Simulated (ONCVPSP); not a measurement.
# Pseudopotential generation for Lr: ONCV, PBE

Do these settings give a usable potential? It is generated, then checked for transferability, scattering, ghosts and hardness.

Program: ONCVPSP 4.0.1. Reference atom: PBE, scalar-relativistic, spherical and spin-unpolarised. All values are calculated.

**1. The design**

The settings as typed:

- element: lawrencium (Lr, Z = 103)
- type: optimised norm-conserving Vanderbilt (ONCV)
- frozen core: [Xe] 4f14
- valence charge: 35
- reference configuration: 5d10 5f14 6s2 6p6 7s1.5 7p1.5
- partial waves: 6s+7s: rc 2.25 bohr, ncon 4, nbas 8, qcut 6.4 1/bohr, 2 projectors; 6p+7p: rc 2.80 bohr, ncon 4, nbas 8, qcut 4.4 1/bohr, 2 projectors; 5d: rc 0.70 bohr, ncon 3, nbas 6, qcut 16.2 1/bohr, 1 projector; 5f: rc 1.15 bohr, ncon 4, nbas 9, qcut 14.9 1/bohr, 2 projectors, debl 0.7 Ha
- local potential: polynomial inside 0.45 bohr (lpopt 5, dvloc0 6 Ha)
- core correction: not asked for

**2. The generation run**

The input, Lr.dat:

```
# ATOM AND REFERENCE CONFIGURATION
# atsym  z   nc   nv     iexc    psfile
  Lr 103.00   12    6        4      upf
#
#   n    l    f
    1    0    2.00
    2    0    2.00
    2    1    6.00
    3    0    2.00
    3    1    6.00
    3    2   10.00
    4    0    2.00
    4    1    6.00
    4    2   10.00
    4    3   14.00
    5    0    2.00
    5    1    6.00
    5    2   10.00
    5    3   14.00
    6    0    2.00
    6    1    6.00
    7    0    1.50
    7    1    1.50
#
# PSEUDOPOTENTIAL AND OPTIMIZATION
# lmax
    3
#
#   l,   rc,      ep,       ncon, nbas, qcut
    0    2.25    0.00    4    8    6.40
    1    2.80    0.00    4    8    4.40
    2    0.70    0.00    3    6   16.20
    3    1.15    0.00    4    9   14.90
#
# LOCAL POTENTIAL
# lloc, lpopt,  rc(5),   dvloc0
    4    5    0.45    6.00
#
# VANDERBILT-KLEINMAN-BYLANDER PROJECTORs
# l, nproj, debl
    0    2    2.60
    1    2    3.60
    2    1    2.40
    3    2    0.70
#
# MODEL CORE CHARGE
# icmod, fcfact, rcfact
    0    0.00    0.00
#
# LOG DERIVATIVE ANALYSIS
# epsh1, epsh2, depsh
   -7.00    5.00    0.04
#
# OUTPUT GRID
# rlmax, drl
    6.00    0.01
#
# TEST CONFIGURATIONS
# ncnf
    4
# nvcnf
#   n    l    f
    6
    5    2   10.00
    5    3   14.00
    6    0    2.00
    6    1    6.00
    7    0    2.00
    7    1    1.00
#
    6
    5    2   10.00
    5    3   14.00
    6    0    2.00
    6    1    6.00
    7    0    2.00
    7    1    0.00
#
    6
    5    2   10.00
    5    3   14.00
    6    0    2.00
    6    1    6.00
    7    0    1.00
    7    1    0.00
#
    7
    5    2   10.00
    5    3   14.00
    6    0    2.00
    6    1    6.00
    7    0    1.00
    7    1    1.00
    6    2    1.00
#
```

Launch:

```console
oncvpsp.x < Lr.dat > Lr.out
```

What the program wrote to Lr.out (without the consistency checks and plot data):

```text
ONCVPSP  (Optimized Norm-Conservinng Vanderbilt PSeudopotential)
scalar-relativistic version 4.0.1

#   n    l    f        energy (Ha)
    1    0    2.00    -5.6724230E+03
    2    0    2.00    -1.1099584E+03
    2    1    6.00    -8.7574535E+02
    3    0    2.00    -2.8998232E+02
    3    1    6.00    -2.2668267E+02
    3    2   10.00    -1.8191633E+02
    4    0    2.00    -7.8625222E+01
    4    1    6.00    -5.8096516E+01
    4    2   10.00    -4.1032300E+01
    4    3   14.00    -2.4112883E+01
    5    0    2.00    -1.8493676E+01
    5    1    6.00    -1.1864242E+01
    5    2   10.00    -5.9372156E+00
    5    3   14.00    -5.6162383E-01
    6    0    2.00    -2.7437645E+00
    6    1    6.00    -1.2235533E+00
    7    0    1.50    -2.6134929E-01
    7    1    1.50    -8.2648127E-02

Reference configufation results
  iterations    33
  all-electron total energy (Ha)   -3.75491225D+04

Begin loop to  construct optimized pseudo wave functions
and semi-local pseudopoentials for all angular momenta

Calculating optimized projector #   1

 for l=   0

    Fraction of norm inside rc  0.989977
    Optimizing pswf for qcut=   6.40 a_B^-1,  ecut=  20.49 Ha
    Residual kinetic energy error=  5.81D-08 Ha

    Energy error per electron        Cutoff
         Ha          eV             Ha
         0.01000     0.27211        6.50
         0.00100     0.02721       11.58
         0.00010     0.00272       14.48
         0.00001     0.00027       16.56

Calculating optimized projector #   2

 for l=   0

    Fraction of norm inside rc  0.160011
    Optimizing pswf for qcut=   6.40 a_B^-1,  ecut=  20.49 Ha
    Residual kinetic energy error=  4.75D-07 Ha

    Energy error per electron        Cutoff
         Ha          eV             Ha
         0.01000     0.27211        4.39
         0.00100     0.02721       11.86
         0.00010     0.00272       15.16
         0.00001     0.00027       17.68

Calculating optimized projector #   1

 for l=   1

    Fraction of norm inside rc  0.981236
    Optimizing pswf for qcut=   4.40 a_B^-1,  ecut=   9.68 Ha
    Residual kinetic energy error=  7.96D-06 Ha

    Energy error per electron        Cutoff
         Ha          eV             Ha
         0.01000     0.27211        5.64
         0.00100     0.02721        7.14
         0.00010     0.00272        8.54
         0.00001     0.00027        9.80

Calculating optimized projector #   2

 for l=   1

    Fraction of norm inside rc  0.074428
    Optimizing pswf for qcut=   4.40 a_B^-1,  ecut=   9.68 Ha
    Residual kinetic energy error=  8.76D-07 Ha

    Energy error per electron        Cutoff
         Ha          eV             Ha
         0.01000     0.27211        3.89
         0.00100     0.02721        5.85
         0.00010     0.00272        7.30
         0.00001     0.00027        8.63

Calculating optimized projector #   1

 for l=   2

    Fraction of norm inside rc  0.519040
    Optimizing pswf for qcut=  16.19 a_B^-1,  ecut= 131.11 Ha
    Residual kinetic energy error=  1.22D-04 Ha

    Energy error per electron        Cutoff
         Ha          eV             Ha
         0.01000     0.27211       85.62
         0.00100     0.02721      112.77
         0.00010     0.00272      134.09
         0.00001     0.00027      274.99

   Wellstate for l =  3  n =  6
     eigenvalue =   0.1384
     asymptotic potential =   0.6384
     half-point radius = 14.9508

Calculating optimized projector #   1

 for l=   3

    Fraction of norm inside rc  0.715795
    Optimizing pswf for qcut=  14.91 a_B^-1,  ecut= 111.17 Ha
    Residual kinetic energy error=  1.64D-06 Ha

    Energy error per electron        Cutoff
         Ha          eV             Ha
         0.01000     0.27211       73.11
         0.00100     0.02721       86.21
         0.00010     0.00272       96.43
         0.00001     0.00027      104.46

Calculating optimized projector #   2

 for l=   3

    Fraction of norm inside rc  0.001805
    Optimizing pswf for qcut=  14.91 a_B^-1,  ecut= 111.17 Ha
    Residual kinetic energy error=  6.17D-09 Ha

    Energy error per electron        Cutoff
         Ha          eV             Ha
         0.01000     0.27211       23.12
         0.00100     0.02721       47.37
         0.00010     0.00272       66.30
         0.00001     0.00027       80.90

Construct Vanderbilt / Kleinmman-Bylander projectors

B matrix Hermiticity error, ll=   0
   1   2    3.7020E-04

  Orthonormal projector coefficients  5.4863E+01  2.2135E+00

B matrix Hermiticity error, ll=   1
   1   2    7.9169E-05

  Orthonormal projector coefficients  2.8855E+01  1.1068E+00

B matrix Hermiticity error, ll=   3
   1   2    2.6362E-05

  Orthonormal projector coefficients -1.1130E+02  1.5401E+01

Pseudoatom total energy -565.932039

Diagnostic tests using Vanderbilt-Kleinman-Bylander pseudopotentials
  1 or more projectors used as specified by nproj input data

   l    rcore       rmatch      e in        delta e   norm test  slope test

   0   2.2507576   2.3190955  -2.7437645   0.0000019   1.0002550   1.0002341
   0   2.2507576   2.3190955  -0.2613493   0.0000007   1.0000270   1.0000202

   1   2.8083680   2.8936361  -1.2235533   0.0000016   1.0001439   1.0001386
   1   2.8083680   2.8936361  -0.0826481   0.0000007   1.0000161   1.0000121

   2   0.7010072   0.7222913  -5.9372156  -0.0000379   1.0000137   1.0001814

   3   1.1517412   1.1867105  -0.5616238   0.0004688   1.0002718   1.0005945
   3   1.1517412   1.1867105   0.1383762   0.0007568   1.0004464   1.0004464

 Testing for bound ghosts
   n   l    E NL Schr. Eq   E Basis Diag.   E Cutoff

       0                      -86.250817     52.53  WARNING - GHOST(-)
       0                      -18.894915     52.53  WARNING - GHOST(-)
   1   0       -2.743763       -2.743706     52.53
   2   0       -0.261349       -0.253260     52.53

       1                      -56.469083     38.75  WARNING - GHOST(-)
       1                       -4.077965     38.75  WARNING - GHOST(-)
   2   1       -1.223552       -1.223545     38.75
   3   1       -0.082647       -0.067223     38.75

   3   2       -5.937253       -5.934992    247.91

       3                      -73.826922    372.18  WARNING - GHOST(-)
   4   3       -0.561155       -0.558087    372.18

 Testing for highly-localized positive-energy ghosts
       l    <radius>/rc     E Basis Diag.   E Cutoff

       2        0.762528       -0.000824    247.91  WARNING - GHOST(+)

Test configuration 0

   n   l     f        eae           eps        diff
   1   0  2.0000-5672.42298696
   2   0  2.0000-1109.95835100
   2   1  6.0000 -875.74535130
   3   0  2.0000 -289.98232424
   3   1  6.0000 -226.68266967
   3   2 10.0000 -181.91633490
   4   0  2.0000  -78.62522163
   4   1  6.0000  -58.09651596
   4   2 10.0000  -41.03229964
   4   3 14.0000  -24.11288305
   5   0  2.0000  -18.49367645
   5   1  6.0000  -11.86424169
   5   2 10.0000   -5.93721556   -5.93725346   -3.79D-05
   5   3 14.0000   -0.56162383   -0.56115501    4.69D-04
   6   0  2.0000   -2.74376452   -2.74376263    1.89D-06
   6   1  6.0000   -1.22355328   -1.22355166    1.62D-06
   7   0  1.5000   -0.26134929   -0.26134856    7.31D-07
   7   1  1.5000   -0.08264813   -0.08264742    7.09D-07

    Total energies and differences
      AE_ref= -3.75491225D+04  AE_tst= -3.75491225D+04  dif=  0.00D+00
      PS_ref= -5.65932039D+02  PS_tst= -5.65932039D+02  dif= -5.68D-13
      PSP excitation error=  5.68D-13

Test configuration 1

   n   l     f        eae           eps        diff
   1   0  2.0000-5672.38750941
   2   0  2.0000-1109.92313423
   2   1  6.0000 -875.71015353
   3   0  2.0000 -289.94727686
   3   1  6.0000 -226.64762712
   3   2 10.0000 -181.88128770
   4   0  2.0000  -78.59012252
   4   1  6.0000  -58.06141515
   4   2 10.0000  -40.99720241
   4   3 14.0000  -24.07780618
   5   0  2.0000  -18.45855147
   5   1  6.0000  -11.82908382
   5   2 10.0000   -5.90201384   -5.90175049    2.63D-04
   5   3 14.0000   -0.52644101   -0.52596193    4.79D-04
   6   0  2.0000   -2.70816680   -2.70825711   -9.03D-05
   6   1  6.0000   -1.18884168   -1.18904728   -2.06D-04
   7   0  2.0000   -0.24160307   -0.24158948    1.36D-05
   7   1  1.0000   -0.06971017   -0.06971455   -4.38D-06

    Total energies and differences
      AE_ref= -3.75491225D+04  AE_tst= -3.75492102D+04  dif= -8.76D-02
      PS_ref= -5.65932039D+02  PS_tst= -5.66019709D+02  dif= -8.77D-02
      PSP excitation error=  4.93D-05

Test configuration 2

   n   l     f        eae           eps        diff
   1   0  2.0000-5672.58641184
   2   0  2.0000-1110.12178138
   2   1  6.0000 -875.90882042
   3   0  2.0000 -290.14566293
   3   1  6.0000 -226.84601072
   3   2 10.0000 -182.07967382
   4   0  2.0000  -78.78845316
   4   1  6.0000  -58.25974410
   4   2 10.0000  -41.19552645
   4   3 14.0000  -24.27611388
   5   0  2.0000  -18.65679554
   5   1  6.0000  -12.02734663
   5   2 10.0000   -6.10029935   -6.10002864    2.71D-04
   5   3 14.0000   -0.72457703   -0.72421510    3.62D-04
   6   0  2.0000   -2.90618381   -2.90638908   -2.05D-04
   6   1  6.0000   -1.38665438   -1.38702040   -3.66D-04
   7   0  2.0000   -0.42159427   -0.42157614    1.81D-05

    Total energies and differences
      AE_ref= -3.75491225D+04  AE_tst= -3.75490682D+04  dif=  5.43D-02
      PS_ref= -5.65932039D+02  PS_tst= -5.65877686D+02  dif=  5.44D-02
      PSP excitation error= -5.28D-05

Test configuration 3

   n   l     f        eae           eps        diff
   1   0  2.0000-5672.90160375
   2   0  2.0000-1110.43569129
   2   1  6.0000 -876.22270992
   3   0  2.0000 -290.45856294
   3   1  6.0000 -227.15889048
   3   2 10.0000 -182.39257291
   4   0  2.0000  -79.10138685
   4   1  6.0000  -58.57267608
   4   2 10.0000  -41.50843688
   4   3 14.0000  -24.58893399
   5   0  2.0000  -18.96960566
   5   1  6.0000  -12.34027405
   5   2 10.0000   -6.41337416   -6.41399889   -6.25D-04
   5   3 14.0000   -1.03717700   -1.03706495    1.12D-04
   6   0  2.0000   -3.21968246   -3.21985309   -1.71D-04
   6   1  6.0000   -1.69676038   -1.69680345   -4.31D-05
   7   0  1.0000   -0.67168707   -0.67170336   -1.63D-05

    Total energies and differences
      AE_ref= -3.75491225D+04  AE_tst= -3.75485237D+04  dif=  5.99D-01
      PS_ref= -5.65932039D+02  PS_tst= -5.65332822D+02  dif=  5.99D-01
      PSP excitation error= -3.84D-04

Test configuration 4

psatom: WARNING lschvkbb convergence error n,l,iter=   4   2   2
ea(ii),et,emin,emax -3.466303E-01 -3.812933E-01 -3.812933E-01 -3.812933E-01
run_config: WARNING for fully non-local PS atom, stg. 2
 WARNING no output for configuration 5
```

It took 8.1 s on 1 thread, shared host.

Partial waves on a coarse radial grid (AE all-electron, PS pseudo):

| r (bohr) | 6p AE | 6p PS |
| --- | --- | --- |
| 0.140 | -0.0323 | 0.0274 |
| 0.280 | 0.2232 | 0.1034 |
| 0.420 | -0.3937 | 0.2198 |
| 0.560 | -0.4492 | 0.3626 |
| 0.700 | -0.0692 | 0.5134 |
| 0.840 | 0.3705 | 0.6543 |
| 0.980 | 0.6986 | 0.7705 |
| 1.120 | 0.8869 | 0.8516 |
| 1.260 | 0.9606 | 0.8928 |
| 1.400 | 0.9550 | 0.8946 |
| 1.540 | 0.9006 | 0.8617 |
| 1.680 | 0.8200 | 0.8018 |
| 1.820 | 0.7282 | 0.7240 |
| 1.960 | 0.6352 | 0.6375 |
| 2.100 | 0.5466 | 0.5502 |
| 2.240 | 0.4655 | 0.4680 |
| 2.380 | 0.3932 | 0.3943 |
| 2.520 | 0.3301 | 0.3303 |
| 2.660 | 0.2757 | 0.2757 |
| 2.800 | 0.2293 | 0.2293 |
| 2.940 | 0.1901 | 0.1901 |
| 3.080 | 0.1572 | 0.1572 |
| 3.220 | 0.1297 | 0.1297 |
| 3.360 | 0.1068 | 0.1068 |
| 3.500 | 0.0878 | 0.0878 |
| 3.640 | 0.0721 | 0.0720 |

**3. Transferability, from the output's test configurations**

1 test gave no usable energy difference (5d10 5f14 6s2 6p6 6d1 7s1 7p1).

Excitation and ionisation energies from 5d10 5f14 6s2 6p6 7s1.5 7p1.5, with the error of the potential.

| valence configuration | charge | ΔE all-electron (eV) | error AE − PS (meV) |
| --- | --- | --- | --- |
| 5d10 5f14 6s2 6p6 7s2 7p1 | 0 | -2.384 | +1.3 |
| 5d10 5f14 6s2 6p6 7s2 7p0 | +1 | 1.478 | -1.4 |
| 5d10 5f14 6s2 6p6 7s1 7p0 | +2 | 16.295 | -10 |

**4. Does it scatter like the atom?**

Taken from the files of the generation run. The phase is arctan(r·R′/R) of the radial function R, unwrapped, with energies in Ha. A pole is an energy at which the radial function vanishes at the test radius. The pseudo phase is shifted by a multiple of π to meet the all-electron one at the reference energy. Levels narrower than the energy grid can be missing from the poles. Where the grid stepped over a known ghost or core level, its pole and its step of π were put in at the level's energy. The last column is the largest difference on the grid between −0.5 and +0.5 Ha.

```tsv
channel	radius (bohr)	reference (Ha)	poles AE	poles PS	window around the reference with phases within 0.05 rad (Ha)	largest difference near zero (rad)
s	2.28	-0.26	-2.67, 2.52	-2.67, 2.46	below 3.9	0.001
p	2.84	-0.08	-1.16, 1.92	-4.08, -1.16, 1.90	-4.1 to 3.2	0.000
d	0.71	-5.94	none	-0.24	below -1.6	0.913
f	1.17	-0.56	1.53	1.53	the whole range	0.000
```

Phases (rad) along the scan:

| E (Ha) | d AE | d PS | p AE | p PS |
| --- | --- | --- | --- | --- |
| -6.96 | -0.889 | -0.891 | 1.463 | 4.605 |
| -6.32 | -0.975 | -0.975 | 1.457 | 4.598 |
| -5.68 | -1.048 | -1.048 | 1.449 | 4.591 |
| -5.04 | -1.110 | -1.111 | 1.440 | 4.581 |
| -4.40 | -1.163 | -1.167 | 1.428 | 4.569 |
| -3.76 | -1.208 | -1.217 | 1.412 | 1.412 |
| -3.12 | -1.248 | -1.264 | 1.390 | 1.390 |
| -2.48 | -1.282 | -1.308 | 1.354 | 1.354 |
| -1.84 | -1.313 | -1.355 | 1.275 | 1.275 |
| -1.20 | -1.340 | -1.410 | -1.461 | -1.461 |
| -0.56 | -1.364 | -1.494 | -1.945 | -1.945 |
| 0.08 | -1.386 | -1.734 | -2.844 | -2.844 |
| 0.72 | -1.406 | -3.752 | -4.367 | -4.368 |
| 1.36 | -1.424 | -4.317 | -4.619 | -4.620 |
| 2.00 | -1.441 | -4.426 | -4.723 | -4.727 |
| 2.64 | -1.456 | -4.478 | -4.816 | -4.826 |
| 3.28 | -1.471 | -4.512 | -5.003 | -5.084 |
| 3.92 | -1.484 | -4.537 | -6.720 | -7.297 |
| 4.56 | -1.497 | -4.558 | -7.631 | -7.708 |

**5. Plane-wave cutoff and ghosts**

From the same output: the cutoffs (Ha) at which the residual kinetic energy of the hardest occupied pseudo-wave falls to 1 and 0.1 mHa per electron are 113 Ha and 134 Ha.

The program's own ghost test: GHOST(-) flagged for s at -2347.0 eV, s at -514.2 eV, p at -1536.6 eV, p at -111.0 eV, f at -2008.9 eV; GHOST(+) flagged for d at -0.02 eV.

Cutoff (Ha) at which the first wave of each channel reaches a given error (Ha per electron):

| error | s | p | d | f |
| --- | --- | --- | --- | --- |
| 1.0e-02 | 6.5 | 5.6 | 85.6 | 73.1 |
| 3.2e-03 | 9.7 | 6.4 | 101.7 | 79.7 |
| 1.0e-03 | 11.6 | 7.1 | 112.8 | 86.2 |
| 3.2e-04 | 13.2 | 7.9 | 123.2 | 91.8 |
| 1.0e-04 | 14.5 | 8.5 | 134.1 | 96.4 |
| 3.2e-05 | 15.6 | 9.2 | 223.0 | 100.6 |
| 1.0e-05 | 16.6 | 9.8 | 275.0 | 104.5 |

**6. Outcome**

```
                                                quantity                                                                            value
  cutoffs for 1 and 0.1 mHa per electron, occupied waves                                                                113 Ha and 134 Ha
                                            bound ghosts  s at -2347.00 eV, s at -514.16 eV, p at -1536.60 eV, p at -110.97 eV and 1 more
                                          GHOST(+) flags                                                                       d at -0 eV
                       largest miss of a reference level                                                                      13 meV (5f)
                            largest test error (AE − PS)                         -10 meV, for 5d10 5f14 6s2 6p6 7s1 7p0 (1 test unsolved)
largest phase difference near zero energy, channels read                                                                        0.913 rad
```

In words: A bound ghost (s, p, f) makes it unfit for use: electrons can fall into a state that the atom doesn't have. Close by lie the frozen 5s level (-503.2 eV) and 4p level (-1580.9 eV). The worst unpolarised test, 5d10 5f14 6s2 6p6 7s1 7p0, is off by 10 meV on 16.3 eV; by total energies transferability rates as good where solved. Atomic tests can pass in spite of a ghost, since they solve only for the levels asked. Of the tests 1 gave no usable energy difference, which is a warning in itself. By its cutoff, 113 Ha for the looser tolerance, it is very hard. At the looser tolerance the 5d wave is the slowest; 5f needs 86 Ha. Near zero energy the largest phase difference among the channels read is 0.91 rad, in the d channel. The pseudo curves have poles with no partner nearby in the atom's: p at -4.08 Ha, d at -0.24 Ha. The program also flags highly localised states, GHOST(+) (d).
